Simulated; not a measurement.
# Alloy of Cu2O and Ag2O (6 of 32 Cu sites exchanged), 48 atoms, part 3 of 3

PAW.

### 4 r²SCAN on the same atoms

Contents of in.yaml:

```yaml
crystal:
  lattice:
    - [8.628204, 0.000000, 0.000000]
    - [0.000000, 8.628204, 0.000000]
    - [0.000000, 0.000000, 8.628204]
  atoms:
    - { symbol: Cu, position: [0.111133, 0.137607, 0.124217] }
    - { symbol: Cu, position: [0.119847, 0.114761, 0.654060] }
    - { symbol: Cu, position: [0.132412, 0.621341, 0.114582] }
    - { symbol: Cu, position: [0.101270, 0.621570, 0.627238] }
    - { symbol: Cu, position: [0.619849, 0.132806, 0.111797] }
    - { symbol: Cu, position: [0.644294, 0.125792, 0.624125] }
    - { symbol: Cu, position: [0.639713, 0.618825, 0.126159] }
    - { symbol: Cu, position: [0.628403, 0.630288, 0.621003] }
    - { symbol: Cu, position: [0.377483, 0.377059, 0.121059] }
    - { symbol: Cu, position: [0.385457, 0.868015, 0.114921] }
    - { symbol: Cu, position: [0.869978, 0.383564, 0.113384] }
    - { symbol: Cu, position: [0.875513, 0.372837, 0.623567] }
    - { symbol: Cu, position: [0.877800, 0.877576, 0.132002] }
    - { symbol: Cu, position: [0.869882, 0.871225, 0.647654] }
    - { symbol: Cu, position: [0.368705, 0.118700, 0.884493] }
    - { symbol: Cu, position: [0.395329, 0.627043, 0.355930] }
    - { symbol: Cu, position: [0.872328, 0.129030, 0.881193] }
    - { symbol: Cu, position: [0.879128, 0.620601, 0.371219] }
    - { symbol: Cu, position: [0.869520, 0.624849, 0.878329] }
    - { symbol: Cu, position: [0.115688, 0.381519, 0.365467] }
    - { symbol: Cu, position: [0.118546, 0.372935, 0.882892] }
    - { symbol: Cu, position: [0.099201, 0.875482, 0.882311] }
    - { symbol: Cu, position: [0.627737, 0.388078, 0.356005] }
    - { symbol: Cu, position: [0.635737, 0.370452, 0.877551] }
    - { symbol: Cu, position: [0.648785, 0.872585, 0.375005] }
    - { symbol: Cu, position: [0.618454, 0.869936, 0.877036] }
    - { symbol: Ag, position: [0.378021, 0.374211, 0.624117] }
    - { symbol: Ag, position: [0.375243, 0.874212, 0.629143] }
    - { symbol: Ag, position: [0.385860, 0.131646, 0.363925] }
    - { symbol: Ag, position: [0.369151, 0.619353, 0.875891] }
    - { symbol: Ag, position: [0.875152, 0.130683, 0.377962] }
    - { symbol: Ag, position: [0.130737, 0.866553, 0.379222] }
    - { symbol: O, position: [0.990709, 0.006669, 0.009504] }
    - { symbol: O, position: [0.998300, 0.993757, 0.533950] }
    - { symbol: O, position: [0.998823, 0.505720, 0.997062] }
    - { symbol: O, position: [0.994483, 0.493934, 0.496716] }
    - { symbol: O, position: [0.501605, 0.999018, 0.997204] }
    - { symbol: O, position: [0.534817, 0.998829, 0.498054] }
    - { symbol: O, position: [0.520321, 0.487097, 0.009483] }
    - { symbol: O, position: [0.517213, 0.513747, 0.484972] }
    - { symbol: O, position: [0.234803, 0.268445, 0.234287] }
    - { symbol: O, position: [0.240489, 0.241312, 0.771076] }
    - { symbol: O, position: [0.267770, 0.736723, 0.229194] }
    - { symbol: O, position: [0.208827, 0.750283, 0.752978] }
    - { symbol: O, position: [0.739234, 0.262879, 0.227692] }
    - { symbol: O, position: [0.756745, 0.252104, 0.750892] }
    - { symbol: O, position: [0.760610, 0.745904, 0.247719] }
    - { symbol: O, position: [0.740866, 0.744383, 0.759171] }
kpoints:
  mp_grid: { grid: [1, 1, 1] }
hamiltonian:
  xc: r2scan
scf:
  occupations: { method: fermi_dirac, width: 0.01 }
output:
  forces: true
  eigenvalues: true
  populations: true
  eigenstates: { kpoints: [[0, 0, 0]], e_range: [-6.0, 6.0], localisation: true }
```

Started as:

```bash
$ dft run in.yaml --threads 2 --pin off --max-ram 30400MiB --runs-dir r --events-out ev --progress --plain --backend cuda --devices 0, --max-vram 18GiB
```

What it wrote:

```text
Pseudopotentials: kind: paw
Functional definition: r2SCAN
  parameter k0 = 0.174
  parameter k1 = 0.065
  parameter a1 = 4.9479
  exchange = r2scan_x(k0 = k0, k1 = k1, a1 = a1)
  correlation = r2scan_c
Crystal: 48 atoms, lattice volume = 642.334 Å³
Basis set: ecut = 500 eV, 16279 PW (Γ), exchange–correlation on 256×256×256 points (64 copies of the dense FFT grid, shifted against one another)
Bands: 423, of which v1, the nominal top of the filled ones, is band 352 counted from 1 (351 counted from 0)
Symmetry: 1 space group operations
Space group: P1 (ITA 1), of the structure as read, at distance tolerance 8.6e-5 Å
k-points: 1
Non-local potential: Cu, projectors of the file, l = 0: 3, l = 1: 2, l = 2: 3, l = 3: 1
Non-local potential: Ag, projectors of the file, l = 0: 3, l = 1: 2, l = 2: 2, l = 3: 1
Non-local potential: O, projectors of the file, l = 0: 2, l = 1: 2, l = 2: 1
PAW form: soft (Blöchl's): semilocal exchange-correlation on the pseudo side does not see the compensation charge
PAW frozen core: Cu, regenerated for the run's functional (the file was generated under x = pbe(κ = 0.804, μ = 0.2195149727645171), c = pbe(β = 0.06672455060314922))
PAW frozen core: Ag, regenerated for the run's functional (the file was generated under x = pbe(κ = 0.804, μ = 0.2195149727645171), c = pbe(β = 0.06672455060314922))
PAW frozen core: O, regenerated for the run's functional (the file was generated under x = pbe(κ = 0.804, μ = 0.2195149727645171), c = pbe(β = 0.06672455060314922))
PAW one-centre angular grid: Cu, 590 points (default); XC on 160 Gauss nodes
PAW one-centre angular grid: Ag, 590 points (default); XC on 160 Gauss nodes
PAW one-centre angular grid: O, 302 points (default); XC on 160 Gauss nodes
Initial density: superposition of atomic densities (neutral atoms: chi_scale 0, normalization atom), corrected by the library's trained network
Initial wavefunctions: pseudopotential atomic-orbital guess
Functional: x = r2scan, c = r2scan; τ floored in thin density (d = 2e-4 eV/Å³)
SCF iter   1: F=—  HF=-227109.869576 eV  |F-HF|=—  |Δ(HF+E_count)|=         —  Δρ=3.49e-2  dr2=5.11e0  dr2_τ=1.14e0  ethr=1.77e-3  ⟨swp⟩=6.0  Hψ=1600  notcnv=0
preconditioner: auto → Resta (q_TF=auto, 2.770 Å⁻¹)  ε∞=9.3  [insulator: Δε(μ)=0.653 eV  Ē_g=10.782 eV  σ=0.010 eV  W_gap=1.00  n_scr=250 (ndim 8)  ℏωp=31.0 eV  f_vac=0.022  D(μ)=0.00/eV (n_scr^D=0)  ε∞_Penn≈9.3]
SCF iter   2: F=—  HF=-227109.720046 eV  |F-HF|=—  |Δ(HF+E_count)|=   1.50e-1  Δρ=1.86e-2  dr2=1.15e0  dr2_τ=5.19e-2  ethr=7.26e-4  ⟨swp⟩=2.0  Hψ=628  notcnv=0  defer=65
SCF iter   3: F=—  HF=-227109.324332 eV  |F-HF|=—  |Δ(HF+E_count)|=   3.96e-1  Δρ=8.75e-3  dr2=3.99e-1  dr2_τ=1.04e-2  ethr=1.64e-4  ⟨swp⟩=3.0  Hψ=700  notcnv=0  defer=65
SCF iter   4: F=—  HF=-227109.256170 eV  |F-HF|=—  |Δ(HF+E_count)|=   6.82e-2  Δρ=3.16e-3  dr2=6.14e-2  dr2_τ=1.71e-3  ethr=5.67e-5  ⟨swp⟩=2.0  Hψ=492  notcnv=0  defer=66
SCF iter   5: F=—  HF=-227109.262329 eV  |F-HF|=—  |Δ(HF+E_count)|=   6.16e-3  Δρ=2.65e-3  dr2=2.84e-2  dr2_τ=3.74e-4  ethr=8.72e-6  ⟨swp⟩=3.0  Hψ=716  notcnv=0  defer=66
SCF iter   6: F=—  HF=-227109.269384 eV  |F-HF|=—  |Δ(HF+E_count)|=   7.05e-3  Δρ=1.21e-3  dr2=5.08e-3  dr2_τ=1.82e-4  ethr=4.03e-6  ⟨swp⟩=2.0  Hψ=678  notcnv=0  defer=66
SCF iter   7: F=—  HF=-227109.255430 eV  |F-HF|=—  |Δ(HF+E_count)|=   1.40e-2  Δρ=1.05e-3  dr2=4.78e-3  dr2_τ=1.01e-4  ethr=7.21e-7  ⟨swp⟩=2.0  Hψ=709  notcnv=0  defer=66
SCF iter   8: F=—  HF=-227109.262414 eV  |F-HF|=—  |Δ(HF+E_count)|=   6.98e-3  Δρ=1.85e-4  dr2=1.83e-4  dr2_τ=8.98e-6  ethr=6.79e-7  ⟨swp⟩=2.0  Hψ=711  notcnv=0  defer=66
SCF iter   9: F=—  HF=-227109.254592 eV  |F-HF|=—  |Δ(HF+E_count)|=   7.82e-3  Δρ=1.13e-4  dr2=6.20e-5  dr2_τ=2.66e-6  ethr=2.60e-8  ⟨swp⟩=2.0  Hψ=567  notcnv=0  defer=66
SCF iter  10: F=—  HF=-227109.264110 eV  |F-HF|=—  |Δ(HF+E_count)|=   9.52e-3  Δρ=1.42e-4  dr2=8.66e-5  dr2_τ=8.09e-7  ethr=8.81e-9  ⟨swp⟩=2.0  Hψ=771  notcnv=0  defer=66
SCF iter  11: F=—  HF=-227109.264102 eV  |F-HF|=—  |Δ(HF+E_count)|=   8.68e-6  Δρ=4.10e-5  dr2=7.47e-6  dr2_τ=4.27e-7  ethr=8.81e-9  ⟨swp⟩=2.0  Hψ=709  notcnv=0  defer=66
SCF iter  12: F=—  HF=-227109.264103 eV  |F-HF|=—  |Δ(HF+E_count)|=   1.21e-6  Δρ=1.97e-5  dr2=2.19e-6  dr2_τ=8.90e-8  ethr=1.06e-9  ⟨swp⟩=2.0  Hψ=623  notcnv=0  defer=66
SCF iter  13: F=—  HF=-227109.264104 eV  |F-HF|=—  |Δ(HF+E_count)|=   1.14e-6  Δρ=3.04e-5  dr2=3.67e-6  dr2_τ=4.32e-8  ethr=3.11e-10  ⟨swp⟩=2.0  Hψ=709  notcnv=0  defer=66
SCF iter  14: F=—  HF=-227109.264104 eV  |F-HF|=—  |Δ(HF+E_count)|=   5.70e-7  Δρ=1.10e-5  dr2=5.48e-7  dr2_τ=7.54e-9  ethr=3.11e-10  ⟨swp⟩=2.0  Hψ=697  notcnv=0  defer=66
SCF iter  15: F=—  HF=-227109.264104 eV  |F-HF|=—  |Δ(HF+E_count)|=   6.56e-8  Δρ=4.30e-6  dr2=1.07e-7  dr2_τ=3.95e-9  ethr=7.78e-11  ⟨swp⟩=2.0  Hψ=704  notcnv=0  defer=66
SCF iter  16: F=-227109.264103 eV  HF=-227109.264104 eV  |F-HF|=2.89e-8  |Δ(HF+E_count)|=   2.07e-9  Δρ=3.48e-6  dr2=5.42e-8  dr2_τ=1.38e-9  ethr=1.42e-11  ⟨swp⟩=8.0  Hψ=1866  notcnv=0
SCF 1 converged in 16 iterations: F = -227109.264103 eV  dr2 = 5.42e-8
NSCF: frozen V_eff on 1 k-points
SCF converged after 16 iterations
Free energy (F): -227109.264103 eV
Harris-Foulkes:  -227109.264104 eV  (|F-HF|=2.89e-8)
Internal energy: -227109.264103 eV  (E = F + TS)
E sigma→0 (E₀):  -227109.264103 eV
Fermi energy:    11.703627 eV
--- Per-component energies (eV) ---
  E_band       = -14424.237907
  E_kinetic    = 13767.413129
  E_local      = -146808.374174  (includes V_loc(G=0)·N_el)
  E_nonlocal   = 11684.094979
  E_hartree    = 64509.282259
  E_xc         = -4373.135472
  E_vxc        = -6424.975893  (∫ρ·V_xc dr)
  E_paw        = -69830.297096  (= ΣΔE_a)
  E_vpaw       = -16104.592450  (= ΣTr[D̂ρ^β])
  E_aug_tail   = 0.019749  (compensation charges beyond the density's cutoff)
  E_vtau       = 443.641979  (kinetic-family band-sum trace: ∫τ·v_τ [+ j·A + Jᵃ·Aᵃ] dr)
  E_ewald      = -96046.871752
  E_core_change = -11.395727  (= ΣΔE_core)
  E_smearing   = -0.000000  (= −TS)
  E_closure    = -0.000000  (closes the sum)
  Σ components = -227109.264103   (vs F -227109.264103, Δ=0.00e0)
--- Forces (eV/Å), atoms counted from 1 ---
  atom   1  Cu     0.02963946    -0.01891439    -0.00920672
  atom   2  Cu    -0.01678101     0.03420181    -0.04203329
  atom   3  Cu    -0.04562317     0.00638500     0.03971421
  atom   4  Cu     0.03567380    -0.01626204     0.01877318
  atom   5  Cu     0.04002830     0.00090193    -0.00945985
  atom   6  Cu    -0.03947940     0.00462781     0.02974308
  atom   7  Cu    -0.00318356     0.02983916    -0.03942955
  atom   8  Cu     0.04778121    -0.02569517    -0.01183098
  atom   9  Cu     0.00319190     0.00364073    -0.03304990
  atom  10  Cu    -0.00739444    -0.00079714     0.01075107
  atom  11  Cu    -0.00373121     0.00163908     0.00501967
  atom  12  Cu    -0.00984077     0.03468564     0.03302980
  atom  13  Cu    -0.02149488    -0.01770113    -0.03504715
  atom  14  Cu    -0.00421739     0.00292949    -0.01483693
  atom  15  Cu    -0.01082499     0.00274959     0.00363459
  atom  16  Cu    -0.02341111     0.00047976     0.00931094
  atom  17  Cu    -0.02690478    -0.00028100     0.00275600
  atom  18  Cu    -0.00005324     0.00353369     0.00104891
  atom  19  Cu     0.00027871    -0.02021645     0.00821010
  atom  20  Cu     0.01393210     0.01199091     0.00321092
  atom  21  Cu    -0.04496213    -0.03140448    -0.00833662
  atom  22  Cu     0.02972148    -0.02204315     0.03930603
  atom  23  Cu     0.04629233     0.00269486     0.01021216
  atom  24  Cu    -0.01729798     0.00887605    -0.00283130
  atom  25  Cu    -0.01384834    -0.00073386    -0.01619460
  atom  26  Cu     0.06062254     0.01834684     0.03031374
  atom  27  Ag    -0.01657190    -0.02282240    -0.02251421
  atom  28  Ag     0.04034022    -0.00381258     0.05142444
  atom  29  Ag     0.01533465    -0.02439133    -0.02530599
  atom  30  Ag     0.01315060     0.01932251    -0.02111324
  atom  31  Ag     0.04913823     0.03135130    -0.02073160
  atom  32  Ag    -0.05937319    -0.01135950    -0.03906200
  atom  33  O      0.00645581     0.08129698     0.10775343
  atom  34  O      0.08136706    -0.02666130     0.36398133
  atom  35  O      0.09582421     0.04927670    -0.00535893
  atom  36  O      0.02370877    -0.01594819    -0.02145092
  atom  37  O     -0.03400123    -0.02098509    -0.00260382
  atom  38  O      0.27468518     0.03503823    -0.00418013
  atom  39  O      0.13796719    -0.15585152     0.16150610
  atom  40  O      0.11138911     0.17258493    -0.09726900
  atom  41  O     -0.17865110     0.10983850    -0.08837694
  atom  42  O     -0.07938880    -0.13715261     0.13597960
  atom  43  O      0.20433361    -0.11599181    -0.17112303
  atom  44  O     -0.37066136     0.00757557    -0.11361161
  atom  45  O     -0.22380375     0.09293191    -0.14778814
  atom  46  O      0.00421709    -0.04572821    -0.08499167
  atom  47  O      0.04534599    -0.00600065     0.04044467
  atom  48  O     -0.15889773    -0.02596680    -0.01842369
  max |Σ_I F_I| component: 3.78e-5 eV/Å
--- Band table (eV) ---
  k-point 0: bands = ["-104.6079", "-104.6030", "-104.5904", "-104.5601", "-104.5537", "-104.5411", "-104.5382", "-104.5381", "-104.5320", "-104.5293", "-104.5260", "-104.5253", "-104.5032", "-104.4932", "-104.4897", "-104.4800", "-104.4765", "-104.4612", "-104.4555", "-104.4539", "-104.4405", "-104.4399", "-104.4327", "-104.4047", "-104.3935", "-104.3831", "-82.8166", "-82.7873", "-82.7865", "-82.7833", "-82.7360", "-82.6700", "-60.5902", "-60.5878", "-60.5614", "-60.5445", "-60.5274", "-60.5251", "-60.5244", "-60.5134", "-60.5121", "-60.5081", "-60.5036", "-60.4917", "-60.4711", "-60.4601", "-60.4561", "-60.4559", "-60.4367", "-60.4212", "-60.4133", "-60.4058", "-60.4014", "-60.4011", "-60.3919", "-60.3905", "-60.3888", "-60.3847", "-60.3769", "-60.3660", "-60.3602", "-60.3594", "-60.3489", "-60.3473", "-60.3468", "-60.3348", "-60.3302", "-60.3296", "-60.3293", "-60.3248", "-60.3208", "-60.3190", "-60.3185", "-60.3150", "-60.3141", "-60.3138", "-60.3119", "-60.3111", "-60.3059", "-60.3016", "-60.3008", "-60.2987", "-60.2964", "-60.2937", "-60.2862", "-60.2833", "-60.2757", "-60.2707", "-60.2700", "-60.2680", "-60.2668", "-60.2618", "-60.2577", "-60.2542", "-60.2534", "-60.2479", "-60.2451", "-60.2401", "-60.2385", "-60.2374", "-60.2352", "-60.2333", "-60.2301", "-60.2189", "-60.2086", "-60.1920", "-60.1894", "-60.1876", "-60.1873", "-60.1819", "-45.4750", "-45.4634", "-45.4470", "-45.4418", "-45.4408", "-45.4395", "-45.4384", "-45.4320", "-45.4208", "-45.4188", "-45.4135", "-45.4038", "-45.3884", "-45.3749", "-45.3628", "-45.3232", "-45.3120", "-45.3045", "-9.9745", "-9.8760", "-9.7332", "-9.7134", "-9.6991", "-9.6258", "-9.6041", "-9.5007", "-9.4453", "-9.4288", "-9.3592", "-9.2475", "-9.1980", "-9.1006", "-8.9563", "-8.8917", "3.6686", "3.6714", "3.7036", "3.7165", "3.7612", "3.7817", "3.8103", "3.8444", "3.8684", "3.9027", "3.9652", "4.0324", "4.2806", "4.3555", "4.3607", "4.4068", "4.4558", "4.4901", "4.5240", "4.5479", "4.6252", "4.6782", "4.6893", "4.7289", "4.7790", "4.7982", "4.8390", "4.8674", "4.9175", "4.9657", "5.0774", "5.1254", "5.1672", "5.1893", "5.2278", "5.2335", "5.4221", "5.4536", "5.4615", "5.5249", "5.5848", "5.6606", "5.6895", "5.7403", "5.7789", "6.2255", "6.3689", "6.4655", "6.5023", "6.6325", "6.7142", "6.7383", "6.7781", "6.9076", "6.9522", "6.9807", "7.0144", "7.0844", "7.1916", "7.1942", "7.2449", "7.2743", "7.3338", "7.3424", "7.4433", "7.4825", "7.5130", "7.5631", "7.5913", "7.6230", "7.6513", "7.7168", "7.7591", "7.7821", "7.8289", "7.8492", "7.9096", "7.9790", "7.9902", "8.0336", "8.1805", "8.2080", "8.2306", "8.3043", "8.3482", "8.3589", "8.4304", "8.4676", "8.4810", "8.5035", "8.5178", "8.5682", "8.6043", "8.6324", "8.6349", "8.6906", "8.7182", "8.7590", "8.7698", "8.8040", "8.8136", "8.8313", "8.8712", "8.8947", "8.9162", "8.9229", "8.9440", "8.9482", "8.9580", "8.9783", "8.9889", "8.9958", "9.0036", "9.0134", "9.0208", "9.0240", "9.0356", "9.0382", "9.0544", "9.0727", "9.0831", "9.0884", "9.0925", "9.1203", "9.1286", "9.1391", "9.1527", "9.1675", "9.1868", "9.1919", "9.1976", "9.2167", "9.2217", "9.2324", "9.2366", "9.2578", "9.2631", "9.2685", "9.2785", "9.2814", "9.2886", "9.3003", "9.3254", "9.3286", "9.3342", "9.3440", "9.3611", "9.3713", "9.3754", "9.3793", "9.3854", "9.3893", "9.3951", "9.4062", "9.4146", "9.4224", "9.4411", "9.4456", "9.4480", "9.4589", "9.4708", "9.4811", "9.4911", "9.5080", "9.5453", "9.5545", "9.5919", "9.6202", "9.6413", "9.6596", "9.6772", "9.6973", "9.7006", "9.7221", "9.7485", "9.7628", "9.7913", "9.9174", "9.9717", "9.9982", "10.0216", "10.0248", "10.0707", "10.1040", "10.1158", "10.1497", "10.1681", "10.2168", "10.2323", "10.2656", "10.5409", "10.5743", "10.6099", "10.6398", "10.7062", "10.7238", "10.7671", "10.7783", "10.7950", "10.8921", "10.9297", "10.9501", "10.9968", "11.0336", "11.0721", "11.3661", "11.3687", "11.3766", "12.0247", "12.8972", "12.9412", "13.3297", "13.3351", "13.4512", "13.5560", "13.5832", "13.6488", "13.7267", "13.8120", "13.8641", "13.9283", "13.9838", "14.0061", "14.0204", "14.1843", "14.3646", "15.3789", "15.4396", "15.4789", "15.5219", "15.5484", "15.5967", "15.9310", "15.9719", "16.0226", "16.0355", "16.0616", "16.0837", "16.4319", "16.6912", "16.8951", "18.4307", "18.4547", "18.5386", "18.5652", "18.7037", "18.7231", "18.7573", "19.0606", "19.0860", "19.1545", "19.1741", "19.2322", "19.2633", "19.3145", "19.3262", "19.4116", "19.4267", "19.5037", "19.6453", "19.6955", "19.7105", "19.7817", "19.8466", "19.9693", "19.9870", "20.0854", "20.1112", "20.1321", "20.2550", "20.6880", "20.7857", "20.8527", "20.9262", "20.9753", "21.0544", "21.1604", "21.3322", "21.4392"]
--- Löwdin populations: 48 sites ---
  site symbol       q [e]
     0     Cu     18.4205
     1     Cu     18.4131
     2     Cu     18.4239
     3     Cu     18.4189
     4     Cu     18.4263
     5     Cu     18.4167
     6     Cu     18.4335
     7     Cu     18.4219
     8     Cu     18.4267
     9     Cu     18.4203
    10     Cu     18.4262
    11     Cu     18.4285
    12     Cu     18.4183
    13     Cu     18.4285
    14     Cu     18.4271
    15     Cu     18.4221
    16     Cu     18.4348
    17     Cu     18.4300
    18     Cu     18.4290
    19     Cu     18.4212
    20     Cu     18.4259
    21     Cu     18.4297
    22     Cu     18.4204
    23     Cu     18.4210
    24     Cu     18.4231
    25     Cu     18.4232
    26     Ag     18.4710
    27     Ag     18.4687
    28     Ag     18.4700
    29     Ag     18.4668
    30     Ag     18.4694
    31     Ag     18.4682
    32      O      6.9906
    33      O      6.9906
    34      O      6.9903
    35      O      6.9896
    36      O      6.9893
    37      O      6.9896
    38      O      6.9907
    39      O      6.9908
    40      O      6.9903
    41      O      6.9905
    42      O      6.9900
    43      O      6.9895
    44      O      6.9917
    45      O      6.9897
    46      O      6.9896
    47      O      6.9902
  spilling = 0.003284 (of n_electrons = 704.000000)
```

Run time: 23 s. Hardware: 1 × NVIDIA H100 80GB HBM3 with 2 threads of AMD EPYC 7R13, shared host; peak host memory 2 GiB.

At the Γ point alone the filled levels end at 11.377 eV and the empty ones begin at 12.025 eV, a spacing of 0.65 eV.

Frontier states and how far they spread:

| level (eV) | spin | filling | atoms sharing it | main element | its share | largest atom |
| --- | --- | --- | --- | --- | --- | --- |
| -0.43 | both | 2.00 | 28.2 | Cu | 0.72 | – |
| -0.38 | both | 2.00 | 19.9 | Cu | 0.78 | Cu5 (0.13) |
| -0.34 | both | 2.00 | 18.4 | Cu | 0.76 | Cu7 (0.17) |
| -0.30 | both | 2.00 | 17.6 | Cu | 0.81 | Cu14 (0.12) |
| -0.01 | both | 2.00 | 35.2 | Cu | 0.78 | – |
| -0.01 | both | 2.00 | 33.1 | Cu | 0.77 | – |
| 0.00 | both | 2.00 | 32.9 | Cu | 0.74 | – |
| 0.65 | both | 0.00 | 41.1 | Cu | 0.66 | – |

On these atoms r²SCAN leaves forces up to 0.39 eV/Å (on O44), as they were relaxed at another level of theory (and may have been on other k points).

### 5 Summary of results

What follows sums up all 3 parts. Changes of volume or cell count from the first structure of part 1.

| level | time | k points | top filled to lowest empty (eV) |
| --- | --- | --- | --- |
| PBEsol, relaxation | 43 s (GPU) | (¼, ¼, ¼) | 0.93 |
| HSE06 | 61 s (GPU) | Γ | 1.84 |
| r²SCAN | 23 s (GPU) | Γ | 0.65 |

```
     quantity                                                                      value
   relaxation                                           6 recorded steps, 4.16 eV gained
largest shift                                                               0.35 Å (O44)
 relaxed cell  a = 8.628 Å, b = 8.628 Å, c = 8.628 Å, α = 90.00°, β = 90.00°, γ = 90.00°
   mean bonds                                                   Ag–O 2.081, Cu–O 1.824 Å
```

**In words.** Relaxation gains 4.16 eV, with shifts up to 0.35 Å (O44), while the volume changes by -0.0 %. The mean lengths of the listed bonds run from Cu–O 1.82 Å to Ag–O 2.08 Å. At the same k points, r²SCAN gives a spacing 1.19 eV smaller than the 1.84 eV of HSE06. Rows on different k points differ by sampling as well as by level. Exact exchange costs time: HSE06 ran about 2.7 times as long as r²SCAN on the same kind of device. With one k point the spacing samples only the states that fold onto it, so it can exceed the gap over the zone.
